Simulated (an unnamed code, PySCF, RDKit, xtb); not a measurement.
# C8H8: which of the isomers drawn lies lowest?, part 2 of 2

A sample of isomers of C8H8 is drawn. Aim: find which of them has the lowest free energy at 298.15 K, then its properties. The sample is small against all isomers, and the most stable one of this formula need not be in it.

xtb, the unnamed code and PySCF; isolated molecules. The steps go on from the part before.

### 11 c400a at CCSD(T)/def2-SVP

File input.yaml:

```yaml
crystal:
  periodic: [false, false, false]
  atoms:
    - {symbol: C, position_ang: [1.310868, 0.443189, -1.870446]}
    - {symbol: C, position_ang: [0.635635, 0.162423, -0.563593]}
    - {symbol: C, position_ang: [1.279300, 0.327282, 0.684522]}
    - {symbol: C, position_ang: [0.653898, 0.066862, 1.911344]}
    - {symbol: C, position_ang: [-0.677223, -0.384592, 1.999297]}
    - {symbol: C, position_ang: [-1.273585, -0.534015, 0.765032]}
    - {symbol: C, position_ang: [-0.666883, -0.281550, -0.412706]}
    - {symbol: C, position_ang: [-2.083244, -0.755130, -0.470687]}
    - {symbol: H, position_ang: [1.335693, -0.457316, -2.504196]}
    - {symbol: H, position_ang: [2.344953, 0.785862, -1.724515]}
    - {symbol: H, position_ang: [0.770704, 1.218674, -2.436128]}
    - {symbol: H, position_ang: [2.316509, 0.675548, 0.693840]}
    - {symbol: H, position_ang: [1.227190, 0.221095, 2.829558]}
    - {symbol: H, position_ang: [-1.153010, -0.584359, 2.962400]}
    - {symbol: H, position_ang: [-2.884806, -0.046096, -0.728758]}
    - {symbol: H, position_ang: [-2.301316, -1.782537, -0.800401]}
basis:
  gaussian:
    orbitals: def2-SVP
correlation:
  method: ccsd_t
  frozen_orbitals: {C: 1, H: 0}
```

On the command line:

```
dft run input.yaml --threads 4 --pin off --max-ram 7830MiB --events-out events.jsonl --progress --plain --runs-dir runs
```

Standard output, shortened:

```text
Warning: RAYON_NUM_THREADS=4 ignored (pool sized by the plan → 4); use --threads N
Functional definition: HF
  name "HF"
[...]
1585 factors; integrals over basis functions are off by at most 1.4e-3 eV
[...]
mean field -8361.44628198 eV, -307.2774832710 hartree, gradient 2.7e-6 eV, S^2 0.000000; 0 other end points of the search recorded, 0 dependent functions left out; unrestricted orbitals would lower it
8 core orbitals not correlated: weight in the atoms' cores, before any rotation towards them, 1.000 or more for the frozen orbitals, at most 0.000 for the correlated occupied ones
reference -8361.44628198 eV, -307.2774832710 hartree; 20, 20 occupied and 124, 124 virtual orbitals, 1585 factors
second order -28.87764574 eV of doubles, -0.00000000 eV of singles
cycle   1  -29.17492416 eV  change   -3.0e-1 eV  update   1.3e-1
[...]
cycle   9  -30.21174831 eV  change    8.9e-6 eV  update   2.6e-5
perturbative correction -1.34293923 eV, -0.0493521063 hartree
Total energy: -8393.00096952 eV, -308.4370966496 hartree
```

Run time: 32 s. Hardware: 4 threads of Arm Neoverse V2, shared host; peak memory 1.5 GiB.

The reference is strongly spin-contaminated for c809at (⟨S²⟩ 2.60), c809at (⟨S²⟩ 2.59), so the correlated energies there are unreliable.

For c809a, c400a the log finds that unrestricted Hartree-Fock orbitals lie lower, a sign to watch the closed-shell reference there.

### 12 Putting it together

Energies in kcal/mol from c809a; G adds the thermal terms to the CCSD(T)/def2-SVP + MP2/def2-TZVPP - MP2/def2-SVP energy. The columns left of the relaxed level are at the tight-binding geometries.

| label | SMILES | spin | r2SCAN-D4/def2-SVP | PBE0-D3(BJ)/def2-SVP | HF/def2-SVP | MP2/def2-SVP | CCSD(T)/def2-SVP + MP2/def2-TZVPP - MP2/def2-SVP | G | share at equilibrium | T1 |
| --- | --- | --- | --- | --- | --- | --- | --- | --- | --- | --- |
| c809a | C=Cc1ccccc1 | singlet | 0.0 | 0.0 | 0.0 | 0.0 | 0.0 | 0.0 | 100.0 % | 0.011 |
| c400a | Cc1cccc2c1C2 | singlet | 43.5 | 41.3 | 52.6 | 41.8 | 47.6 | 48.2 | < 0.1 % | 0.010 |
| c809at | C=Cc1ccccc1 | triplet | 72.2 | 52.2 | 26.1 | 82.6 | 63.2 | 60.0 | < 0.1 % | 0.036 |

Lowest found: c809a, `C=Cc1ccccc1`, a singlet. Bond lengths: C1–C2 1.338 Å, C2–C3 1.468 Å, C3–C4 1.405 Å, C4–C5 1.390 Å, C5–C6 1.397 Å, C6–C7 1.393 Å, C3–C8 1.403 Å, C7–C8 1.393 Å, C1–H9 1.092 Å, C1–H10 1.093 Å, C2–H11 1.096 Å, C4–H12 1.092 Å, C5–H13 1.093 Å, C6–H14 1.093 Å, C7–H15 1.093 Å, C8–H16 1.094 Å. Some angles: C1–C2–C3 127.4°, C2–C3–C4 123.0°, C2–C3–C8 119.0°, C4–C3–C8 118.0°, C3–C4–C5 120.9°, C4–C5–C6 120.4°, C5–C6–C7 119.5°, C6–C7–C8 120.0°, C3–C8–C7 121.2°, C1–C2–H11 118.1°.

```xyz
16

C    -0.0484    2.6210   -0.9850
C    -0.7613    1.5337   -0.6686
C    -0.2569    0.2604   -0.1390
C     1.1021    0.0292    0.1318
C     1.5317   -1.1942    0.6314
C     0.6149   -2.2193    0.8742
C    -0.7365   -2.0067    0.6122
C    -1.1646   -0.7796    0.1118
H    -0.5373    3.5170   -1.3737
H     1.0384    2.6646   -0.8733
H    -1.8475    1.5691   -0.8121
H     1.8338    0.8194   -0.0501
H     2.5936   -1.3522    0.8353
H     0.9558   -3.1800    1.2673
H    -1.4633   -2.8010    0.7987
H    -2.2267   -0.6171   -0.0922
```

### 13 Density, orbitals and dipole (PBE0/def2-SVPD)

File input.yaml:

```yaml
basis:
  gaussian: {orbitals: def2-SVPD}
crystal:
  periodic: [false, false, false]
  atoms:
    - symbol: C
      position_ang: [-0.048380, 2.621027, -0.985016]
    - symbol: C
      position_ang: [-0.761349, 1.533677, -0.668565]
    - symbol: C
      position_ang: [-0.256898, 0.260392, -0.139006]
    - symbol: C
      position_ang: [1.102136, 0.029225, 0.131767]
    - symbol: C
      position_ang: [1.531683, -1.194194, 0.631376]
    - symbol: C
      position_ang: [0.614916, -2.219337, 0.874237]
    - symbol: C
      position_ang: [-0.736464, -2.006688, 0.612245]
    - symbol: C
      position_ang: [-1.164630, -0.779566, 0.111777]
    - symbol: H
      position_ang: [-0.537313, 3.516970, -1.373704]
    - symbol: H
      position_ang: [1.038427, 2.664582, -0.873281]
    - symbol: H
      position_ang: [-1.847462, 1.569050, -0.812060]
    - symbol: H
      position_ang: [1.833818, 0.819398, -0.050066]
    - symbol: H
      position_ang: [2.593559, -1.352235, 0.835273]
    - symbol: H
      position_ang: [0.955802, -3.179992, 1.267322]
    - symbol: H
      position_ang: [-1.463253, -2.801001, 0.798692]
    - symbol: H
      position_ang: [-2.226654, -0.617100, -0.092156]
hamiltonian: {xc: pbe0}
output: {forces: true, orbitals: {seedname: orbitals}}
```

On the command line:

```
dft run input.yaml --threads 4 --pin off --max-ram 7830MiB --events-out events.jsonl --progress --plain --runs-dir runs
```

Standard output, shortened:

```text
Warning: RAYON_NUM_THREADS=4 ignored (pool sized by the plan → 4); use --threads N
[... 2 set-up lines as earlier in the session ...]
[...]
1864 factors; their error is unknown
[...]
mean field -8410.01674280 eV, -309.0624147839 hartree, gradient 4.6e-5 eV, S^2 0.000000; 0 other end points of the search recorded, 0 dependent functions left out
[...]
reference -8410.01677763 eV, -309.0624160636 hartree; 28, 28 occupied and 196, 196 virtual orbitals, 1864 factors
[...]
Atom 11 at     1.833818     0.819398    -0.050066 Å, force    -0.026648    -0.038873     0.007753 eV/Å
Atom 12 at     2.593559    -1.352235     0.835273 Å, force    -0.035587     0.006618    -0.007307 eV/Å
Atom 13 at     0.955802    -3.179992     1.267322 Å, force    -0.013614     0.034027    -0.014618 eV/Å
Atom 14 at    -1.463253    -2.801001     0.798692 Å, force     0.020965     0.025004    -0.005725 eV/Å
Atom 15 at    -2.226654    -0.617100    -0.092156 Å, force     0.032653    -0.009683     0.006949 eV/Å
Dipole moment:     0.005968    -0.033043     0.012779 e Å
```

It took 5.4 s on 4 threads of Arm Neoverse V2, shared host; peak memory 0.75 GiB.

### 14 Electronic excitations (TD-PBE0/def2-SVPD)

An in-house driver calls PySCF's response routines at TD-PBE0/def2-SVPD; it has no typed input.

Standard output:

```text
coarse grid: 13648 points
cycle   1  E = -308.9789478614  dE =  1.113e+00  |g| = 3.443e-01  |ddm| = 1.835e+01
cycle   2  E = -308.9820923321  dE = -3.144e-03  |g| = 3.428e-01  |ddm| = 5.081e+00
cycle   3  E = -309.0148713896  dE = -3.278e-02  |g| = 2.651e-02  |ddm| = 1.977e+00
cycle   4  E = -309.0149156357  dE = -4.425e-05  |g| = 2.206e-02  |ddm| = 2.388e-01
cycle   5  E = -309.0150436219  dE = -1.280e-04  |g| = 6.234e-03  |ddm| = 7.778e-02
cycle   6  E = -309.0150538704  dE = -1.025e-05  |g| = 1.852e-03  |ddm| = 2.434e-02
cycle   7  E = -309.0150548002  dE = -9.299e-07  |g| = 2.578e-04  |ddm| = 6.278e-03
final grid: 132640 points
cycle   8  E = -309.0624526225  dE = -3.599e-05  |g| = 6.853e-03  |ddm| = 3.009e-01
cycle   9  E = -309.0624522947  dE =  3.278e-07  |g| = 7.043e-03  |ddm| = 9.913e-02
cycle  10  E = -309.0624662434  dE = -1.395e-05  |g| = 5.047e-04  |ddm| = 4.359e-02
cycle  11  E = -309.0624662918  dE = -4.836e-08  |g| = 2.497e-04  |ddm| = 3.118e-03
cycle  12  E = -309.0624663075  dE = -1.565e-08  |g| = 7.294e-05  |ddm| = 8.415e-04
cycle  13  E = -309.0624663087  dE = -1.203e-09  |g| = 2.965e-05  |ddm| = 3.040e-04
cycle  14  E = -309.0624663089  dE = -2.394e-10  |g| = 6.034e-06  |ddm| = 1.175e-04
converged SCF energy = -309.0624663089

Static polarisability (au): isotropic 97.380, principal 54.679 96.711 140.751

Singlet excitations
state   eV       nm        f      main configurations
  1   4.8804    254.0   0.11724   H->L 0.35, H->L+1 0.35, H-1->L 0.28
  2   5.0388    246.1   0.25719   H->L 0.60, H-1->L 0.26, H->L+1 0.11
  3   5.9620    208.0   0.23848   H->L+1 0.50, H-1->L 0.41
  4   6.4838    191.2   0.00869   H->L+2 0.97
  5   6.5297    189.9   0.27321   H-1->L+1 0.58, H-2->L 0.37
  6   6.6438    186.6   0.12384   H->L+3 0.47, H-2->L 0.29, H-1->L+1 0.22
  7   6.8803    180.2   0.00032   H->L+4 0.73, H-3->L 0.21
  8   6.9280    179.0   0.00046   H-3->L 0.77, H->L+4 0.21

Triplet excitations (Tamm-Dancoff, eV): 3.1282 4.3107 4.4203
```

The roots found:

| excited state | energy (eV) | strength |
| --- | --- | --- |
| 1 | 4.880 | 0.1172 |
| 2 | 5.039 | 0.2572 |
| 3 | 5.962 | 0.2385 |
| 4 | 6.484 | 0.0087 |
| 5 | 6.530 | 0.2732 |
| 6 | 6.644 | 0.1238 |
| 7 | 6.880 | 0.0003 |
| 8 | 6.928 | 0.0005 |

### 15 NMR shieldings (GIAO PBE0/pcSseg-1)

An in-house driver calls PySCF's response routines at GIAO PBE0/pcSseg-1; it has no typed input.

Standard output:

```text
coarse grid: 13648 points
cycle   1  E = -309.1441992069  dE =  1.192e+00  |g| = 3.572e-01  |ddm| = 3.925e+00
cycle   2  E = -309.1498327579  dE = -5.634e-03  |g| = 3.467e-01  |ddm| = 9.516e-01
cycle   3  E = -309.1819991278  dE = -3.217e-02  |g| = 2.339e-02  |ddm| = 3.813e-01
cycle   4  E = -309.1819816140  dE =  1.751e-05  |g| = 2.354e-02  |ddm| = 4.967e-02
cycle   5  E = -309.1821257712  dE = -1.442e-04  |g| = 6.159e-03  |ddm| = 2.787e-02
cycle   6  E = -309.1821353080  dE = -9.537e-06  |g| = 1.635e-03  |ddm| = 7.158e-03
final grid: 132640 points
cycle   7  E = -309.2301912588  dE = -3.239e-05  |g| = 7.928e-03  |ddm| = 4.976e-02
cycle   8  E = -309.2301862634  dE =  4.995e-06  |g| = 9.057e-03  |ddm| = 2.031e-02
cycle   9  E = -309.2302080798  dE = -2.182e-05  |g| = 1.899e-03  |ddm| = 1.150e-02
cycle  10  E = -309.2302090282  dE = -9.484e-07  |g| = 2.834e-04  |ddm| = 1.878e-03
cycle  11  E = -309.2302090465  dE = -1.830e-08  |g| = 8.820e-05  |ddm| = 3.182e-04
cycle  12  E = -309.2302090485  dE = -1.943e-09  |g| = 2.900e-05  |ddm| = 1.168e-04
cycle  13  E = -309.2302090487  dE = -2.156e-10  |g| = 1.069e-05  |ddm| = 3.568e-05
converged SCF energy = -309.2302090487

GIAO shielding tensors (ppm)
atom      isotropic    diamagn.    paramagn.     s11        s22        s33       span
  0 C       65.590     255.667    -190.078    -46.485     74.232    169.022    215.507
  1 C       39.518     250.940    -211.422    -74.901     54.534    138.922    213.822
  2 C       43.406     258.099    -214.693    -53.470      8.618    175.071    228.541
  3 C       56.833     252.025    -195.192    -49.983     40.249    180.234    230.216
  4 C       50.663     253.561    -202.897    -60.921     38.108    174.803    235.724
  5 C       50.615     253.989    -203.374    -59.081     36.695    174.232    233.313
  6 C       50.208     253.700    -203.493    -61.374     38.182    173.816    235.190
  7 C       48.662     251.687    -203.025    -51.159     38.061    159.086    210.245
  8 H       25.720      27.464      -1.743     23.794     24.265     29.101      5.308
  9 H       25.055      32.242      -7.186     22.651     23.352     29.163      6.513
 10 H       24.645      31.123      -6.478     22.015     23.200     28.720      6.705
 11 H       23.336      33.535     -10.199     18.977     23.065     27.965      8.988
 12 H       23.822      30.035      -6.212     20.438     24.238     26.791      6.354
 13 H       23.948      29.241      -5.293     20.865     24.395     26.585      5.720
 14 H       23.856      29.615      -5.759     20.658     24.245     26.665      6.007
 15 H       24.123      32.465      -8.341     20.795     23.727     27.848      7.052
```

Isotropic shieldings (absolute, not shifts):

```
atoms  shielding (ppm)
   C1             65.6
   C2             39.5
   C3             43.4
   C4             56.8
   C5             50.7
   C6             50.6
   C7             50.2
   C8             48.7
   H9            25.72
  H10            25.06
  H11            24.65
  H12            23.34
  H13            23.82
  H14            23.95
  H15            23.86
  H16            24.12
```

### 16 The cation at the same geometry (PBE0/def2-SVPD)

File input.yaml:

```yaml
crystal:
  periodic: [false, false, false]
  atoms:
    - {symbol: C, position_ang: [-0.048380, 2.621027, -0.985016]}
    - {symbol: C, position_ang: [-0.761349, 1.533677, -0.668565]}
    - {symbol: C, position_ang: [-0.256898, 0.260392, -0.139006]}
    - {symbol: C, position_ang: [1.102136, 0.029225, 0.131767]}
    - {symbol: C, position_ang: [1.531683, -1.194194, 0.631376]}
    - {symbol: C, position_ang: [0.614916, -2.219337, 0.874237]}
    - {symbol: C, position_ang: [-0.736464, -2.006688, 0.612245]}
    - {symbol: C, position_ang: [-1.164630, -0.779566, 0.111777]}
    - {symbol: H, position_ang: [-0.537313, 3.516970, -1.373704]}
    - {symbol: H, position_ang: [1.038427, 2.664582, -0.873281]}
    - {symbol: H, position_ang: [-1.847462, 1.569050, -0.812060]}
    - {symbol: H, position_ang: [1.833818, 0.819398, -0.050066]}
    - {symbol: H, position_ang: [2.593559, -1.352235, 0.835273]}
    - {symbol: H, position_ang: [0.955802, -3.179992, 1.267322]}
    - {symbol: H, position_ang: [-1.463253, -2.801001, 0.798692]}
    - {symbol: H, position_ang: [-2.226654, -0.617100, -0.092156]}
basis:
  gaussian:
    orbitals: def2-SVPD
total_charge: 1
magnetization:
  spin_polarized: true
  initial_magnetization: 1
hamiltonian:
  xc: pbe0
```

On the command line:

```
dft run input.yaml --threads 4 --pin off --max-ram 7830MiB --events-out events.jsonl --progress --plain --runs-dir runs
```

Standard output, shortened:

```text
Warning: RAYON_NUM_THREADS=4 ignored (pool sized by the plan → 4); use --threads N
[... 2 set-up lines as earlier in the session ...]
[...]
1864 factors; their error is unknown
[...]
mean field -8401.67817330 eV, -308.7559780067 hartree, gradient 1.4e-5 eV, S^2 0.776669; 2 other end points of the search recorded, 0 dependent functions left out
reference -8401.67820879 eV, -308.7559793110 hartree; 28, 27 occupied and 196, 197 virtual orbitals, 1864 factors
Total energy: -8401.67820879 eV, -308.7559793110 hartree
```

Wall time 9.9 s (4 threads of Arm Neoverse V2, shared host); peak memory 0.91 GiB.

Difference from the parent: 8.34 eV.

### 17 The anion at the same geometry (PBE0/def2-SVPD)

input.yaml: that of step 16 with these lines changed.

```diff
@@ -22,3 +22,3 @@
     orbitals: def2-SVPD
-total_charge: 1
+total_charge: -1
 magnetization:
@@ -27,2 +27,4 @@
 hamiltonian:
-  xc: pbe0
+  xc: {name: PBE0}
+scf:
+  lower_state_search: off
```

On the command line:

```
dft run input.yaml --threads 4 --pin off --max-ram 7830MiB --events-out events.jsonl --progress --plain --runs-dir runs
```

Standard output, shortened:

```text
Warning: RAYON_NUM_THREADS=4 ignored (pool sized by the plan → 4); use --threads N
[... 2 set-up lines as earlier in the session ...]
[...]
1864 factors; their error is unknown
[...]
mean field -8409.54259765 eV, -309.0449902711 hartree, gradient 3.8e-6 eV, S^2 0.763197; 0 other end points of the search recorded, 0 dependent functions left out
reference -8409.54263735 eV, -309.0449917297 hartree; 29, 28 occupied and 195, 196 virtual orbitals, 1864 factors
Total energy: -8409.54263735 eV, -309.0449917297 hartree
Checks for a lower state left out: stability, starts, cluster_reference, orbital_swaps, neighbouring_geometries, increment
```

Run time: 5.7 s. Hardware: 4 threads of Arm Neoverse V2, shared host; peak memory 0.83 GiB.

Parent less the species with the added electron: -0.47 eV. The extra electron isn't bound at this geometry, so the number measures the basis, not the molecule.

### 18 The triplet at the same geometry (PBE0/def2-SVPD)

input.yaml: that of step 17 with these lines changed.

```diff
@@ -22,9 +22,6 @@
     orbitals: def2-SVPD
-total_charge: -1
 magnetization:
   spin_polarized: true
-  initial_magnetization: 1
+  initial_magnetization: 2
 hamiltonian:
-  xc: {name: PBE0}
-scf:
-  lower_state_search: off
+  xc: pbe0
```

On the command line:

```
dft run input.yaml --threads 4 --pin off --max-ram 7830MiB --events-out events.jsonl --progress --plain --runs-dir runs
```

Standard output, shortened:

```text
Warning: RAYON_NUM_THREADS=4 ignored (pool sized by the plan → 4); use --threads N
[... 2 set-up lines as earlier in the session ...]
[...]
1864 factors; their error is unknown
[...]
mean field -8406.77714543 eV, -308.9433617765 hartree, gradient 2.7e-5 eV, S^2 2.030012; 4 other end points of the search recorded, 0 dependent functions left out
reference -8406.77718082 eV, -308.9433630770 hartree; 29, 27 occupied and 195, 197 virtual orbitals, 1864 factors
Total energy: -8406.77718082 eV, -308.9433630770 hartree
```

It took 14 s on 4 threads of Arm Neoverse V2, shared host; peak memory 0.94 GiB.

It lies 3.24 eV above the singlet.

### 19 What came out

What follows sums up all 2 parts.

```
                                           quantity                                                                    value
                             lowest structure found                                                     C=Cc1ccccc1, singlet
                                      next finalist                         Cc1cccc2c1C2, singlet, 48.2 kcal/mol higher in G
          share at equilibrium, among the finalists                                                                  100.0 %
                                             funnel  18 starts, 17 minima at GFN2-xTB, 7 screening runs, 3 relaxed, 3 ranked
                     dipole moment (PBE0/def2-SVPD)                                                                   0.17 D
                       HOMO energy (PBE0/def2-SVPD)                                                                 -6.62 eV
                       LUMO energy (PBE0/def2-SVPD)                                                                 -1.17 eV
                     HOMO–LUMO gap (PBE0/def2-SVPD)                                                                  5.45 eV
              lowest excitation (TD-PBE0/def2-SVPD)                                                      4.88 eV (f = 0.117)
       strongest of the states computed, same level                                                      6.53 eV (f = 0.273)
lowest triplet excitation, same level, Tamm-Dancoff                                                                  3.13 eV
                         vertical ionisation energy                                                                  8.34 eV
                         vertical electron affinity                       -0.47 eV (unbound: the value depends on the basis)
                      vertical triplet less singlet                                                                 +3.24 eV
```

What this shows: The lowest structure found is `C=Cc1ccccc1`. Among the finalists first place is clear (48.2 kcal/mol); structures outside the list aren't covered. r2SCAN-D4/def2-SVP, PBE0-D3(BJ)/def2-SVP, HF/def2-SVP and MP2/def2-SVP already put its bonding pattern lowest among the structures in one piece. The search is not exhaustive (a finite list of starts, one conformer a finalist), so a lower isomer can't be ruled out. Only 12 drawn patterns were tried, so whole families of isomers are missing, and the result ranks this sample alone.
